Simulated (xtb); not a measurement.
# C3H7AlCl− (SMILES C=C[CH2][AlH2-][Cl]) at GFN2-xTB

Aim: a structure relaxation of C3H7AlCl−. 

The calculation is run with xtb 6.7.1.

2 further runs of the same task are left out: 2 set aside as unsound or not needed.

## (1) The structure to begin with

C3H7AlCl−: 12 atoms, total charge -1, spin state singlet. SMILES: `C=C[CH2][AlH2-][Cl]`. All atoms were displaced at random from a relaxed shape. The run starts from this shape.

Bond lengths: C1–C2 1.334 Å, C2–C3 1.474 Å, C3–Al4 2.043 Å, Al4–Cl5 2.085 Å, C1–H6 1.141 Å, C1–H7 1.001 Å, C2–H8 0.993 Å, C3–H9 1.189 Å, C3–H10 1.155 Å, Al4–H11 1.747 Å, Al4–H12 1.625 Å. Some angles: C1–C2–C3 118.2°, C2–C3–Al4 118.5°, C3–Al4–Cl5 113.8°, C1–C2–H8 126.0°, C3–C2–H8 112.3°, C2–C1–H6 114.7°, C2–C1–H7 127.5°, C2–C3–H9 105.1°, C2–C3–H10 113.7°, Al4–C3–H9 106.1°.

## (2) A geometry optimisation at GFN2-xTB

The input, xtb.inp:

```
$chrg -1
$spin 0
$opt
   engine=lbfgs
$end
```

The input, struc.xyz:

```xyz
12
C3H7AlCl
C     -1.00371     0.37140     1.76920
C      0.09265    -0.19409     1.26085
C      0.67116     0.38721     0.03587
Al     0.21655    -0.47333    -1.76098
Cl     0.44352     0.80926    -3.38871
H     -1.44751    -0.17378     2.66841
H     -1.35779     1.28968     1.58388
H      0.39083    -1.12907     1.41159
H      1.84775     0.27600     0.16609
H      0.56544     1.53543    -0.02810
H     -1.48255    -0.87198    -1.84426
H      1.01174    -1.88566    -1.87402
```

The run is started by

```bash
$ xtb struc.xyz --input xtb.inp --gfn 2 -o tight > struc.out
```

The program printed:

```text
* xtb version 6.7.1
   ID    Z sym.   atoms
    1    6 C      1-3
    2   13 Al     4
    3   17 Cl     5
    4    1 H      6-12

           -------------------------------------------------
          |                Calculation Setup                |
           -------------------------------------------------

          program call               : xtb struc.xyz --input xtb.inp --gfn 2 -o tight
          coordinate file            : struc.xyz
          omp threads                :                     1

           -------------------------------------------------
          |                 G F N 2 - x T B                 |
           -------------------------------------------------

      * Hamiltonian:
        H0-scaling (s, p, d)           1.850000    2.230000    2.230000
        zeta-weighting                 0.500000
      * Dispersion:
        s8                             2.700000
        a1                             0.520000
        a2                             5.000000
        s9                             5.000000
      * Repulsion:
        kExp                           1.500000    1.000000
        rExp                           1.000000
      * Coulomb:
        alpha                          2.000000
        third order                    shell-resolved
        anisotropic                    true
        a3                             3.000000
        a5                             4.000000
        cn-shift                       1.200000
        cn-exp                         4.000000
        max-rad                        5.000000

          ...................................................
          :                      SETUP                      :
          :.................................................:
          :  # basis functions                  39          :
          :  # atomic orbitals                  37          :
          :  # shells                           19          :
          :  # electrons                        30          :
          :  max. iterations                   250          :
          :  Hamiltonian                  GFN2-xTB          :
          :  restarted?                      false          :
          :  GBSA solvation                  false          :
          :  PC potential                    false          :
          :  electronic temp.          300.0000000     K    :
          :  accuracy                    1.0000000          :
          :  -> integral cutoff          0.2500000E+02      :
          :  -> integral neglect         0.1000000E-07      :
          :  -> SCF convergence          0.1000000E-05 Eh   :
          :  -> wf. convergence          0.1000000E-03 e    :
          :  Broyden damping             0.4000000          :
          :  net charge                         -1          :
          :  unpaired electrons                  0          :
          ...................................................

 iter      E             dE          RMSdq      gap      omega  full diag
   1    -15.9241864 -0.159242E+02  0.726E+00    3.80       0.0  T
   2    -16.0164007 -0.922143E-01  0.636E+00    4.21       1.0  T
   3    -16.0395650 -0.231644E-01  0.407E+00    4.09       1.0  T
[... 11 lines of this table left out ...]
  15    -16.0479191 -0.632909E-09  0.444E-04    3.95      65.0  T

   *** convergence criteria satisfied after 15 iterations ***

         #    Occupation            Energy/Eh            Energy/eV
      -------------------------------------------------------------
         1        2.0000           -0.8788068             -23.9135
       ...           ...                  ...                  ...
         9        2.0000           -0.2866549              -7.8003
        10        2.0000           -0.2662519              -7.2451
        11        2.0000           -0.2658939              -7.2353
[... 8 lines of this table left out ...]
        20                          0.1299387               3.5358
       ...                                ...                  ...
        37                          1.1854668              32.2582
      -------------------------------------------------------------
                  HL-Gap            0.1451697 Eh            3.9503 eV
             Fermi-level           -0.1272373 Eh           -3.4623 eV

 SCC (total)                   0 d,  0 h,  0 min,  0.019 sec
 SCC setup                      ...        0 min,  0.000 sec (  0.719%)
 Dispersion                     ...        0 min,  0.000 sec (  0.441%)
 classical contributions        ...        0 min,  0.000 sec (  0.152%)
 integral evaluation            ...        0 min,  0.002 sec ( 12.527%)
 iterations                     ...        0 min,  0.010 sec ( 54.722%)
 molecular gradient             ...        0 min,  0.006 sec ( 30.284%)
 printout                       ...        0 min,  0.000 sec (  1.055%)

[... 25 lines left out ...]
          :   energy convergence        0.1000000E-05 Eh    :
[... 29 lines left out ...]
 * total energy  :   -15.8878368 Eh     change       -0.2433987E-01 Eh
[... 15 lines left out ...]
 * total energy  :   -15.8911492 Eh     change       -0.3312358E-02 Eh
[... 15 lines left out ...]
 * total energy  :   -15.8915983 Eh     change       -0.4491051E-03 Eh
[... 15 lines left out ...]
 * total energy  :   -15.8920247 Eh     change       -0.4263905E-03 Eh
[... 15 lines left out ...]
 * total energy  :   -15.8920741 Eh     change       -0.4942067E-04 Eh
[... 15 lines left out ...]
 * total energy  :   -15.8920949 Eh     change       -0.2082119E-04 Eh
[... 15 lines left out ...]
 * total energy  :   -15.8921029 Eh     change       -0.7936331E-05 Eh
[... 17 lines left out ...]
 * total energy  :   -15.8921117 Eh     change       -0.8802228E-05 Eh
[... 15 lines left out ...]
 * total energy  :   -15.8921253 Eh     change       -0.1359484E-04 Eh
[... 15 lines left out ...]
 * total energy  :   -15.8921369 Eh     change       -0.1158201E-04 Eh
[... 15 lines left out ...]
 * total energy  :   -15.8921456 Eh     change       -0.8781308E-05 Eh
[... 15 lines left out ...]
 * total energy  :   -15.8921556 Eh     change       -0.9966531E-05 Eh
[... 17 lines left out ...]
 * total energy  :   -15.8921580 Eh     change       -0.2388952E-05 Eh
[... 17 lines left out ...]
 * total energy  :   -15.8921611 Eh     change       -0.3133653E-05 Eh
[... 15 lines left out ...]
 * total energy  :   -15.8921670 Eh     change       -0.5851182E-05 Eh
[... 15 lines left out ...]
 * total energy  :   -15.8921729 Eh     change       -0.5935549E-05 Eh
[... 15 lines left out ...]
 * total energy  :   -15.8921803 Eh     change       -0.7425570E-05 Eh
[... 15 lines left out ...]
 * total energy  :   -15.8921829 Eh     change       -0.2541810E-05 Eh
[... 17 lines left out ...]
 * total energy  :   -15.8921841 Eh     change       -0.1180752E-05 Eh
[... 17 lines left out ...]
 * total energy  :   -15.8921849 Eh     change       -0.7949696E-06 Eh
[... 3 lines left out ...]
   *** GEOMETRY OPTIMIZATION CONVERGED AFTER 20 CYCLES ***
[... 18 lines left out ...]
 final structure:
[... 56 lines left out ...]
          :  -> SCF convergence          0.1000000E-05 Eh   :
[... 11 lines left out ...]
   *** convergence criteria satisfied after 3 iterations ***
[... 16 lines left out ...]
 SCC (total)                   0 d,  0 h,  0 min,  0.010 sec
 SCC setup                      ...        0 min,  0.000 sec (  1.026%)
 Dispersion                     ...        0 min,  0.000 sec (  0.600%)
 classical contributions        ...        0 min,  0.000 sec (  0.227%)
 integral evaluation            ...        0 min,  0.002 sec ( 23.394%)
 iterations                     ...        0 min,  0.002 sec ( 20.712%)
 molecular gradient             ...        0 min,  0.005 sec ( 51.876%)
 printout                       ...        0 min,  0.000 sec (  1.985%)

         :::::::::::::::::::::::::::::::::::::::::::::::::::::
         ::                     SUMMARY                     ::
         :::::::::::::::::::::::::::::::::::::::::::::::::::::
         :: total energy             -15.892184853490 Eh    ::
         :: gradient norm              0.000356485337 Eh/a0 ::
         :: HOMO-LUMO gap              4.130589408834 eV    ::
         ::.................................................::
         :: SCC energy               -16.068664928217 Eh    ::
         :: -> isotropic ES            0.132665242762 Eh    ::
         :: -> anisotropic ES          0.008068963621 Eh    ::
         :: -> anisotropic XC          0.002154602812 Eh    ::
         :: -> dispersion             -0.009525988498 Eh    ::
         :: repulsion energy           0.176480074727 Eh    ::
         :: add. restraining           0.000000000000 Eh    ::
         :: total charge              -1.000000000000 e     ::
         :::::::::::::::::::::::::::::::::::::::::::::::::::::

           -------------------------------------------------
          |                Property Printout                |
           -------------------------------------------------

    * Orbital Energies and Occupations

         #    Occupation            Energy/Eh            Energy/eV
      -------------------------------------------------------------
         1        2.0000           -0.8754053             -23.8210
       ...           ...                  ...                  ...
         3        2.0000           -0.4224383             -11.4951
         4        2.0000           -0.3890298             -10.5860
         5        2.0000           -0.3535988              -9.6219
[... 20 lines of this table left out ...]
        26                          0.2476161               6.7380
       ...                                ...                  ...
        37                          1.2427385              33.8166
      -------------------------------------------------------------
                  HL-Gap            0.1517964 Eh            4.1306 eV
             Fermi-level           -0.1168873 Eh           -3.1807 eV

     #   Z          covCN         q      C6AA      α(0)
     1   6 C        2.836    -0.130    31.304     9.169
     2   6 C        2.916    -0.020    28.518     8.757
     3   6 C        3.648    -0.155    23.877     7.020
[... 8 lines of this table left out ...]
    12   1 H        0.867    -0.277    19.023     6.831

 Mol. C6AA /au·bohr⁶  :       2850.207874
 Mol. C8AA /au·bohr⁸  :      94184.562638
 Mol. α(0) /au        :         88.564727

Wiberg/Mayer (AO) data.
largest (>0.10) Wiberg bond orders for each atom

 ---------------------------------------------------------------------------
     #   Z sym  total        # sym  WBO       # sym  WBO       # sym  WBO
 ---------------------------------------------------------------------------
     1   6 C    3.961 --     2 C    1.850     6 H    0.979     7 H    0.978
     2   6 C    3.987 --     1 C    1.850     3 C    1.113     8 H    0.968
     3   6 C    3.882 --     2 C    1.113    10 H    0.937     9 H    0.923
                             4 Al   0.747
     4  13 Al   3.622 --     5 Cl   1.012    11 H    0.841    12 H    0.838
                             3 C    0.747
     5  17 Cl   1.070 --     4 Al   1.012
     6   1 H    0.999 --     1 C    0.979
     7   1 H    1.000 --     1 C    0.978
[... 4 lines of this table left out ...]
    12   1 H    0.923 --     4 Al   0.838
 ---------------------------------------------------------------------------

Topologies differ in total number of bonds
Writing topology from bond orders to xtbtopo.mol

molecular dipole:
                 x           y           z       tot (Debye)
 q only:       -0.131       0.379       2.804
   full:       -0.211       0.254       3.347       8.548
molecular quadrupole (traceless):
                xx          xy          yy          xz          yz          zz
 q only:        8.888      -0.113       8.925       5.473      -1.103     -17.813
  q+dip:       11.511      -1.573      11.333       6.970       0.819     -22.844
   full:       10.168      -0.464      10.841       7.145       0.666     -21.009

           -------------------------------------------------
          |                Geometry Summary                 |
           -------------------------------------------------

      molecular mass/u    :      105.5222691
   center of mass at/Å    :        0.2622951       0.1330366      -1.2235779
  moments of inertia/u·Å² :        0.5082254E+02   0.4507317E+03   0.4644803E+03
rotational constants/cm⁻¹ :        0.3316960E+00   0.3740059E-01   0.3629353E-01

 * 10 selected distances

     #   Z          #   Z                                           value/Å
     1   6 C        2   6 C                                       1.3307461
     2   6 C        3   6 C                                       1.4638203
     4  13 Al       5  17 Cl                                      2.0938905 (max)
     1   6 C        6   1 H                                       1.0803940
     1   6 C        7   1 H                                       1.0791780 (min)
     2   6 C        8   1 H                                       1.0871112
     3   6 C        9   1 H                                       1.1011643
     3   6 C       10   1 H                                       1.0994940
     4  13 Al      11   1 H                                       1.5908996
     4  13 Al      12   1 H                                       1.5974887

 * 4 distinct bonds (by element types)

   Z      Z             #   av. dist./Å        max./Å        min./Å
   1 H    6 C           5     1.0894683     1.1011643     1.0791780
   6 C    6 C           2     1.3972832     1.4638203     1.3307461
   1 H   13 Al          2     1.5941942     1.5974887     1.5908996
  13 Al  17 Cl          1     2.0938905     2.0938905     2.0938905

optimized geometry written to: xtbopt.xyz

           -------------------------------------------------
          | TOTAL ENERGY              -15.892184853490 Eh   |
          | GRADIENT NORM               0.000356485337 Eh/α |
          | HOMO-LUMO GAP               4.130589408834 eV   |
           -------------------------------------------------

------------------------------------------------------------------------
------------------------------------------------------------------------
 total:
 * wall-time:     0 d,  0 h,  0 min,  0.318 sec
 *  cpu-time:     0 d,  0 h,  0 min,  0.317 sec
 * ratio c/w:     0.996 speedup
 SCF:
 * wall-time:     0 d,  0 h,  0 min,  0.019 sec
 *  cpu-time:     0 d,  0 h,  0 min,  0.019 sec
 * ratio c/w:     0.993 speedup
 ANC optimizer:
 * wall-time:     0 d,  0 h,  0 min,  0.280 sec
 *  cpu-time:     0 d,  0 h,  0 min,  0.279 sec
 * ratio c/w:     0.997 speedup
```

Standard error:

```text
normal termination of xtb
```

It also wrote xtbopt.xyz:

```text
12
 energy: -15.892184853490 gnorm: 0.000356485337 xtb: 6.7.1
C           -0.95210508579298        0.28098617902524        1.86758831412360
C            0.08438786675671       -0.16204793854131        1.16027784805028
C            0.68116305797712        0.48644180965204       -0.00852060535552
Al           0.10713603287742       -0.50194999346411       -1.74582854293292
Cl           0.78384745982392        0.59439274293307       -3.39642565373995
H           -1.38788868514884       -0.28943990917263        2.67502723508414
H           -1.43481019925720        1.21749939859785        1.63399943499742
H            0.52103061011034       -1.11958204162319        1.43282546444949
H            1.77894936638686        0.42450773207483        0.05141292652508
H            0.41627195944060        1.55334708330428       -0.02931889789456
H           -1.47641296552958       -0.61544204335706       -1.84806946332347
H            0.82709673910270       -1.92720286990657       -1.79358434575363
```

Wall time 0.35 s (1 thread of Intel Xeon at 2.50GHz (Skylake/Cascade Lake), shared host).

Step by step:

```csv
step,energy from the first frame kept (eV)
0,0.0000
1,-0.6623
2,-0.7525
3,-0.7647
4,-0.7763
5,-0.7776
6,-0.7782
7,-0.7784
8,-0.7786
9,-0.7790
10,-0.7793
11,-0.7796
12,-0.7798
13,-0.7799
14,-0.7800
15,-0.7802
16,-0.7803
17,-0.7805
18,-0.7806
19,-0.7806
20,-0.7806
21,-0.7806
```

After the run. Bond lengths: C1–C2 1.331 Å, C2–C3 1.464 Å, C3–Al4 2.080 Å, Al4–Cl5 2.094 Å, C1–H6 1.080 Å, C1–H7 1.079 Å, C2–H8 1.087 Å, C3–H9 1.101 Å, C3–H10 1.099 Å, Al4–H11 1.591 Å, Al4–H12 1.597 Å. Some angles: C1–C2–C3 126.5°, C2–C3–Al4 110.1°, C3–Al4–Cl5 108.7°, C1–C2–H8 118.2°, C3–C2–H8 115.3°, C2–C1–H6 122.4°, C2–C1–H7 121.5°, C2–C3–H9 109.8°, C2–C3–H10 110.3°, Al4–C3–H9 107.1°.

## (3) What came out

At GFN2-xTB:

| quantity | value |
| --- | --- |
| total energy at the end | -15.89218 Eh |
| HOMO energy | -5.25 eV |
| LUMO energy | -1.12 eV |
| HOMO–LUMO gap | 4.13 eV |
| dispersion energy | -25.01 kJ/mol |
| mean polarisability (D4 model) | 88.6 bohr³ |

What this shows: At the final geometry: Bond lengths: C1–C2 1.331 Å, C2–C3 1.464 Å, C3–Al4 2.080 Å, Al4–Cl5 2.094 Å, C1–H6 1.080 Å, C1–H7 1.079 Å, C2–H8 1.087 Å, C3–H9 1.101 Å, C3–H10 1.099 Å, Al4–H11 1.591 Å, Al4–H12 1.597 Å. Some angles: C1–C2–C3 126.5°, C2–C3–Al4 110.1°, C3–Al4–Cl5 108.7°, C1–C2–H8 118.2°, C3–C2–H8 115.3°, C2–C1–H6 122.4°, C2–C1–H7 121.5°, C2–C3–H9 109.8°, C2–C3–H10 110.3°, Al4–C3–H9 107.1°. Mulliken charges run from -0.41 on Cl5 to +0.31 on Al4.
